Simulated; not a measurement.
CH10OSi3, SMILES C[SiH2][SiH2]O[SiH3], a single point in a Gaussian basis

Computed with an electronic-structure code through its Python package.

Script `energy_ch10osi3.py`:
```python
"""Electronic structure of the CH10OSi3 molecule."""

import dft as az
from ase import Atoms
import numpy as np


def main() -> None:
    atoms = Atoms(["C", "Si", "Si", "O", "Si", "H", "H", "H", "H", "H", "H", "H", "H", "H", "H"], positions=[
        (2.8419, -0.2147, 0.3217),
        (1.2308, -0.0378, -0.5644),
        (-0.4157, 0.5601, 0.958),
        (-1.8881, 0.7567, 0.2245),
        (-3.0012, -0.1294, -0.6208),
        (2.7892, -0.9833, 1.0992),
        (3.6388, -0.5013, -0.3715),
        (3.1418, 0.7237, 0.7987),
        (1.3488, 0.994, -1.6311),
        (0.8685, -1.3265, -1.2164),
        (-0.0367, 1.8328, 1.6239),
        (-0.5312, -0.4878, 2.0049),
        (-3.4506, -1.2779, 0.2022),
        (-2.3747, -0.6357, -1.8655),
        (-4.1615, 0.727, -0.9634),
    ])
    mol = az.Crystal.molecule_from_ase(atoms)

    calculation = mol.calculation().basis(gaussian="def2-SVPD").correlation("mp2").forces()
    out = calculation.run(threads=1)
    data = out.report

    for key in ("converged", "free_energy_ev", "reference_energy_ev", "n_frozen", "n_occupied", "n_virtual"):
        print(f"{key:22s} {data[key]}")

    parts = data["correlation"]
    for name in ("random_phase", "coupled_cluster", "perturbative"):
        if name in parts:
            print(f"{name:16s} {parts[name]['energy']['hartree']:12.7f} Ha")
    if "second_order" in parts:
        pair = parts["second_order"]
        print(f"MP2 same spin {pair['same_spin']['hartree']:.7f} Ha, opposite spin {pair['opposite_spin']['hartree']:.7f} Ha")

    field = data["mean_field"]
    print("<S^2> =", round(abs(field["state"]["spin_squared"]), 4), " all-electron relativity setting:", field["relativity"])
    print("passes:", field["passes"])
    if "symmetry" in field:
        print("occupied orbitals by irrep:", field["symmetry"]["occupied"])

    symbols = [site.symbol for site in mol.cartesian_sites]
    print("forces (eV/A)")
    for symbol, f in zip(symbols, data["forces_ev_ang"]):
        print(f"  {symbol:2s} {f[0]:9.4f} {f[1]:9.4f} {f[2]:9.4f}")

    charges = data["charge_distribution"]
    print("dipole moment", round(4.803205 * float(np.linalg.norm(charges["dipole_moment_e_ang"])), 3), "D")
    print("Mulliken:", [(s, round(q, 3)) for s, q in zip(symbols, charges["mulliken_charges_e"])])


if __name__ == "__main__":
    main()
```

Output of `python energy_ch10osi3.py`:
```text
converged              True
free_energy_ev         -26823.48229690491
reference_energy_ev    -26805.490604229864
n_frozen               17
n_occupied             [16, 16]
n_virtual              [162, 162]
MP2 same spin -0.1360324 Ha, opposite spin -0.5251501 Ha
<S^2> = 0.0  all-electron relativity setting: none
passes: {'evaluations': 12, 'products': 34}
occupied orbitals by irrep: [{'A': 33}, {'A': 33}]
forces (eV/A)
  C     0.6872   -0.0914    0.3022
  Si   -0.4294   -0.0415   -0.6627
  Si    0.5307    0.0172    0.5355
  O    -0.3885    0.6098    0.0138
  Si   -0.5014   -0.3890   -0.4019
  H    -0.0097   -0.1264    0.1470
  H     0.1627   -0.0516   -0.0980
  H     0.0483    0.1630    0.0981
  H    -0.0489    0.0129   -0.0203
  H    -0.0341   -0.0141   -0.0335
  H    -0.0609    0.0412    0.0221
  H     0.0224   -0.0657    0.1032
  H    -0.0346   -0.0397   -0.0028
  H    -0.0111   -0.0419   -0.0516
  H     0.0673    0.0171    0.0489
dipole moment 0.975 D
Mulliken: [('C', -0.146), ('Si', -0.136), ('Si', 0.607), ('O', -1.064), ('Si', 0.554), ('H', 0.036), ('H', 0.004), ('H', 0.046), ('H', 0.074), ('H', 0.066), ('H', 0.04), ('H', 0.031), ('H', -0.049), ('H', -0.048), ('H', -0.016)]
```

Total energies depend on the basis set; only differences at equal settings carry meaning. The geometry is a force-field or estimated start, not a minimum of this method, and the basis set is short of its limit. Mulliken charges are unreliable in a basis with diffuse functions. S² is that of the Hartree-Fock reference. It ran for 28 s on 1 thread of Intel(R) Xeon(R) Platinum 8259CL CPU @ 2.50GHz (Skylake/Cascade Lake), on a shared host, peak memory 0.71 GiB.

(Lines on the test bed's own set-up are left out of the output.)
